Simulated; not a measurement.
YbRu:

```xyz
2
Lattice="0.0000 2.7745 2.7745 2.7745 0.0000 2.7745 2.7745 2.7745 0.0000" Properties=species:S:1:pos:R:3 pbc="T T T"
Yb    2.7745    2.7745    2.7745
Ru    0.0000    0.0000    0.0000
```

The cell was built by a generator and needn't be a form met in nature.

Base run:

| Item | Value |
| --- | --- |
| Program | unnamed code |
| Functional | PBE |
| Potentials or basis | built-in PAW |
| Cutoff | 420 eV |
| Density cutoff | 1680 eV |
| k mesh | 6 × 6 × 6 |
| Occupations | fermi-dirac, width 0.05 eV |
| Spin | collinear spin, ferromagnetic start |
| Starting moments | [1.0, 1.0] μB |

Its results: band gap on the k mesh none (metal or under the smearing width); pressure 0.6 GPa; net moment 0.95 μB per cell.

Question: The run is repeated on the same cell with these changes: spin from collinear spin, ferromagnetic start to non-collinear spin, ferromagnetic start, spin-orbit coupling; potential files from those of the base run to others of the same set; moments at the start from [1.0, 1.0] to [0.71, 0.71, 0.0, 0.71, 0.71, 0.0]. What comes out?

Answer: Band gap on the k mesh none (metal or under the smearing width); pressure 0.2 GPa; net moment 0.86 μB per cell.

Caveats: without U or exact exchange the f levels are misplaced, which can close gaps and shift moments and volumes; spin-orbit coupling is left out, which moves the levels of the heavy elements (some runs).

Not every run made on this cell is shown here.

Wall times with 2 atoms in the input: PBE band structure, 6.3 s; PBE band structure with spin-orbit coupling, 49 s. They ran on 2 threads of Arm Neoverse V2. Launch command: `dft run input.yaml --threads 2 --pin off --max-ram 5632MiB --backend cpu --events-out ev --progress --plain --runs-dir out`. Each time covers all that its run computed. The hosts were shared, and the program was a development build.
